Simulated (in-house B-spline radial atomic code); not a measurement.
# Sm³⁺: excited configurations

Aim: the energies of several excited configurations of Sm³⁺ above a reference configuration, each from its own self-consistent run.

The numbers are computed with in-house B-spline radial atomic code version 1 (non-relativistic Hartree-Fock, average of configuration, point nucleus, basis-set limit), except any that are marked as measured or tabulated.

**1. What is computed**

| Property | Result |
| --- | --- |
| element | samarium (Z = 62) |
| charge | +3 |
| electrons | 59 |
| configuration | [Xe] 4f5 |
| Hamiltonian | non-relativistic |
| nucleus | point |

The outer shells:

[Xe] 4f5
```
[Xe] core
4f [↑ ][↑ ][↑ ][↑ ][↑ ][  ][  ]
```

The boxes draw the filling by Hund's rule, which heavy ions in jj coupling don't follow; these runs average over all states of the configuration.

Settings, as recorded:

```ini
Z = 62
electrons = 59.0
configuration = [Xe] 4f5
hamiltonian = nr
method = hf
spin_polarised = False
```

From the earlier run of the reference: total energy -10033.250841 hartree. Levels, eight at most:

| orbital | occupation | energy (eV) | <r> (bohr) |
| --- | --- | --- | --- |
| 3p | 6 | -1472.43 | 0.2596 |
| 3d | 10 | -1167.27 | 0.2314 |
| 4s | 2 | -368.11 | 0.6099 |
| 4p | 6 | -301.85 | 0.6262 |
| 4d | 10 | -183.23 | 0.6683 |
| 5s | 2 | -76.037 | 1.475 |
| 5p | 6 | -55.089 | 1.630 |
| 4f | 5 | -47.373 | 0.8418 |

**2. Configuration [Kr] 4d9 4f4 5s2 5p6 7p1 7g1**

Settings, as recorded:

```ini
Z = 62
electrons = 59.0
configuration = [Kr] 4d9 4f4 5s2 5p6 7p1 7g1
hamiltonian = nr
method = hf
spin_polarised = False
```

Results of the run (chosen fields of its result record, rounded):

```text
{
  "status": "converged",
  "scf [iteration, energy, orbital gradient]": [
    [1, -9989.9364412, 0.828],
    [2, -10013.9415582, 0.705],
    [3, -10024.2516392, 0.202],
    [4, -10025.0886893, 0.0776],
    [5, -10025.1555969, 0.022],
    [6, -10025.16846, 0.0057],
    [7, -10025.1689058, 0.00132],
    [8, -10025.1689333, 0.000159],
    [9, -10025.1689338, 3.74e-06],
    [10, -10025.1689338, 1.14e-07]
  ],
  "energy [hartree]": {"total": -10025.1689338, "kinetic": 10025.1689173, "nuclear": -23638.0676509, "coulomb": 3805.98045572, "exact_exchange": -218.250655966},
  "orbitals [hartree, bohr; first row names the columns]": [
    ["name", "occ", "eps", "<r>"],
    ["1s", 2.0, -1638.1198, 0.024474],
    ["2s", 2.0, -265.40944, 0.10429],
    ["2p", 6.0, -251.71185, 0.088645],
    ["3s", 2.0, -61.850778, 0.2694],
    ["3p", 6.0, -55.755133, 0.25951],
    ["3d", 10.0, -44.537132, 0.23159],
    ["4s", 2.0, -14.977794, 0.60494],
    ["4p", 6.0, -12.51069, 0.61983],
    ["4d", 9.0, -8.1559125, 0.65567],
    ["4f", 4.0, -3.1052481, 0.76123],
    ["5s", 2.0, -3.7513382, 1.3853],
    ["5p", 6.0, -2.9041271, 1.4998],
    ["7p", 1.0, -0.56171692, 5.8302],
    ["7g", 1.0, -0.17272237, 14.842]
  ],
  "sum_r [bohr^k]": {"-1": 381.2592, "1": 51.51792, "2": 318.7579},
  "energy_minus_base [hartree]": 8.08190688
}
```

It took 0.19 s on 1 thread, shared host.

energy_minus_base is the energy less that of the reference run.

**3. [Kr] 4d10 4f4 5s2 5p5 5g1 6g1**

Settings, as recorded:

```ini
Z = 62
electrons = 59.0
configuration = [Kr] 4d10 4f4 5s2 5p5 5g1 6g1
hamiltonian = nr
method = hf
spin_polarised = False
```

Main fields:

```text
{
  "status": "converged",
  "scf [iteration, energy, orbital gradient]": [
    [1, -9999.27491688, 0.828],
    [2, -10018.5379495, 0.734],
    [3, -10028.9878116, 0.179],
    [4, -10029.7618798, 0.0662],
    [5, -10029.8395113, 0.0446],
    [6, -10029.8458924, 0.00275],
    [7, -10029.8455046, 0.002],
    [8, -10029.8453535, 0.00099],
    [9, -10029.8453196, 0.000283],
    [10, -10029.845322, 1.99e-05],
    [11, -10029.8453226, 3.01e-05],
    [12, -10029.8453226, 6.85e-06],
    [13, -10029.8453226, 1.54e-06],
    [14, -10029.8453226, 4.76e-08]
  ],
  "energy [hartree]": {"total": -10029.8453226, "kinetic": 10029.8453218, "nuclear": -23669.6811226, "coulomb": 3829.51953903, "exact_exchange": -219.529060867},
  "orbitals [hartree, bohr; first row names the columns]": [
    ["name", "occ", "eps", "<r>"],
    ["1s", 2.0, -1637.5926, 0.024474],
    ["2s", 2.0, -264.86963, 0.1043],
    ["2p", 6.0, -251.17052, 0.08865],
    ["3s", 2.0, -61.365484, 0.2695],
    ["3p", 6.0, -55.265957, 0.25964],
    ["3d", 10.0, -44.046554, 0.23142],
    ["4s", 2.0, -14.625429, 0.60766],
    ["4p", 6.0, -12.17878, 0.62402],
    ["4d", 10.0, -7.7963433, 0.66221],
    ["4f", 4.0, -2.7957969, 0.78923],
    ["5s", 2.0, -3.563001, 1.4079],
    ["5p", 5.0, -2.7800821, 1.5269],
    ["5g", 1.0, -0.35954929, 7.2867],
    ["6g", 1.0, -0.25891257, 8.2359]
  ],
  "sum_r [bohr^k]": {"-1": 381.7691, "1": 45.9117, "2": 174.2864},
  "energy_minus_base [hartree]": 3.40551808
}
```

Run time: 0.24 s. Hardware: 1 thread, shared host.

**4. Configuration [Kr] 4d10 4f5 5s2 5p4 5g1 6f1**

Settings, as recorded:

```ini
Z = 62
electrons = 59.0
configuration = [Kr] 4d10 4f5 5s2 5p4 5g1 6f1
hamiltonian = nr
method = hf
spin_polarised = False
```

Main fields:

```text
{
  "status": "converged",
  "scf [iteration, energy, orbital gradient]": [
    [1, -9996.70285408, 0.828],
    [2, -10015.0346991, 0.805],
    [3, -10028.6788971, 0.192],
    [4, -10029.54815, 0.0682],
    [5, -10029.6107438, 0.0226],
    [6, -10029.6203804, 0.00585],
    [7, -10029.620899, 0.000809],
    [8, -10029.6209072, 0.000192],
    [9, -10029.6209077, 1.9e-05],
    [10, -10029.6209077, 1.35e-06],
    [11, -10029.6209077, 8.09e-08]
  ],
  "energy [hartree]": {"total": -10029.6209077, "kinetic": 10029.620922, "nuclear": -23686.9114691, "coulomb": 3847.22276328, "exact_exchange": -219.553123883},
  "orbitals [hartree, bohr; first row names the columns]": [
    ["name", "occ", "eps", "<r>"],
    ["1s", 2.0, -1637.3036, 0.024473],
    ["2s", 2.0, -264.53409, 0.10429],
    ["2p", 6.0, -250.8427, 0.088644],
    ["3s", 2.0, -60.979129, 0.26949],
    ["3p", 6.0, -54.881785, 0.25964],
    ["3d", 10.0, -43.672459, 0.23141],
    ["4s", 2.0, -14.29084, 0.60976],
    ["4p", 6.0, -11.852138, 0.62679],
    ["4d", 10.0, -7.4982921, 0.66706],
    ["4f", 5.0, -2.4996888, 0.81714],
    ["5s", 2.0, -3.371908, 1.4295],
    ["5p", 4.0, -2.6511006, 1.5545],
    ["5g", 1.0, -0.36550502, 5.8212],
    ["6f", 1.0, -0.3565365, 7.0098]
  ],
  "sum_r [bohr^k]": {"-1": 382.047, "1": 42.84489, "2": 122.3988},
  "energy_minus_base [hartree]": 3.62993293
}
```

Run time: 0.19 s. Hardware: 1 thread, shared host.

**5. Run with [Kr] 4d8 4f5 5s2 5p6 6p1 7g1**

Settings, as recorded:

```ini
Z = 62
electrons = 59.0
configuration = [Kr] 4d8 4f5 5s2 5p6 6p1 7g1
hamiltonian = nr
method = hf
spin_polarised = False
```

Main fields:

```text
{
  "status": "converged",
  "scf [iteration, energy, orbital gradient]": [
    [1, -9977.68026508, 0.828],
    [2, -10005.1327253, 0.779],
    [3, -10019.1272385, 0.249],
    [4, -10020.4757596, 0.0878],
    [5, -10020.6002617, 0.0223],
    [6, -10020.6193383, 0.00894],
    [7, -10020.6206651, 0.00186],
    [8, -10020.6207213, 0.000241],
    [9, -10020.6207225, 7.05e-06],
    [10, -10020.6207225, 1.98e-07]
  ],
  "energy [hartree]": {"total": -10020.6207225, "kinetic": 10020.6207037, "nuclear": -23630.9060849, "coulomb": 3806.66363869, "exact_exchange": -216.998980019},
  "orbitals [hartree, bohr; first row names the columns]": [
    ["name", "occ", "eps", "<r>"],
    ["1s", 2.0, -1638.2406, 0.024474],
    ["2s", 2.0, -265.49156, 0.10428],
    ["2p", 6.0, -251.80405, 0.088631],
    ["3s", 2.0, -61.82376, 0.26929],
    ["3p", 6.0, -55.734377, 0.25939],
    ["3d", 10.0, -44.528649, 0.23149],
    ["4s", 2.0, -14.881854, 0.60451],
    ["4p", 6.0, -12.402756, 0.61935],
    ["4d", 8.0, -8.1057177, 0.65453],
    ["4f", 5.0, -3.0032074, 0.75921],
    ["5s", 2.0, -3.6486775, 1.384],
    ["5p", 6.0, -2.8009194, 1.4994],
    ["6p", 1.0, -1.0160745, 3.3835],
    ["7g", 1.0, -0.16615731, 15.477]
  ],
  "sum_r [bohr^k]": {"-1": 381.1436, "1": 49.78109, "2": 316.111},
  "energy_minus_base [hartree]": 12.6301181
}
```

Wall time 0.19 s (1 thread, shared host).

**6. Run with [Xe] 4f3 5f1 5g1**

Settings, as recorded:

```ini
Z = 62
electrons = 59.0
configuration = [Xe] 4f3 5f1 5g1
hamiltonian = nr
method = hf
spin_polarised = False
```

Main fields:

```text
{
  "status": "converged",
  "scf [iteration, energy, orbital gradient]": [
    [1, -10002.1791719, 0.828],
    [2, -10019.7870662, 0.586],
    [3, -10029.6585541, 0.155],
    [4, -10030.352783, 0.0576],
    [5, -10030.4135236, 0.0207],
    [6, -10030.4220178, 0.00202],
    [7, -10030.4220755, 0.000284],
    [8, -10030.4220782, 2.28e-05],
    [9, -10030.4220783, 6.05e-06],
    [10, -10030.4220783, 8.2e-07],
    [11, -10030.4220783, 5.46e-08]
  ],
  "energy [hartree]": {"total": -10030.4220783, "kinetic": 10030.4220639, "nuclear": -23664.4743969, "coulomb": 3823.36875164, "exact_exchange": -219.738496906},
  "orbitals [hartree, bohr; first row names the columns]": [
    ["name", "occ", "eps", "<r>"],
    ["1s", 2.0, -1637.6881, 0.024474],
    ["2s", 2.0, -265.01422, 0.1043],
    ["2p", 6.0, -251.30698, 0.088657],
    ["3s", 2.0, -61.562481, 0.2695],
    ["3p", 6.0, -55.460743, 0.25964],
    ["3d", 10.0, -44.230977, 0.23142],
    ["4s", 2.0, -14.762257, 0.60545],
    ["4p", 6.0, -12.307504, 0.62042],
    ["4d", 10.0, -7.8958019, 0.65728],
    ["5s", 2.0, -3.5526885, 1.3896],
    ["5p", 6.0, -2.7090379, 1.5061],
    ["4f", 3.0, -2.899727, 0.76076],
    ["5f", 1.0, -0.63181411, 3.5826],
    ["5g", 1.0, -0.32789837, 6.5404]
  ],
  "sum_r [bohr^k]": {"-1": 381.6851, "1": 40.92771, "2": 92.80216},
  "energy_minus_base [hartree]": 2.82876241
}
```

Wall time 0.16 s (1 thread, shared host).

**7. All configurations in order**

| net move | configuration | energy above the reference (eV) | largest <r> (bohr) |
| --- | --- | --- | --- |
| 2×4f → 5f, 5g | [Xe] 4f3 5f1 5g1 | 76.975 | 6.54 |
| 4f, 5p → 5g, 6g | [Kr] 4d10 4f4 5s2 5p5 5g1 6g1 | 92.669 | 8.24 |
| 2×5p → 5g, 6f | [Kr] 4d10 4f5 5s2 5p4 5g1 6f1 | 98.776 | 7.01 |
| 4d, 4f → 7g, 7p | [Kr] 4d9 4f4 5s2 5p6 7p1 7g1 | 219.92 | 14.8 |
| 2×4d → 6p, 7g | [Kr] 4d8 4f5 5s2 5p6 6p1 7g1 | 343.68 | 15.5 |

**Reading.** The energies run from 76.975 eV (2×4f → 5f, 5g) to 343.68 eV (2×4d → 6p, 7g). 5 of them lie more than 2 % above the ionisation threshold that Koopmans' theorem gives (47.373 eV), where such states can decay by emitting an electron. Two partly filled shells share a symmetry and can mix in the average, which may lower the energy, for: 2×4f → 5f, 5g; 4f, 5p → 5g, 6g; 2×5p → 5g, 6f. These are averages over configurations, without correlation, not spectroscopic levels.
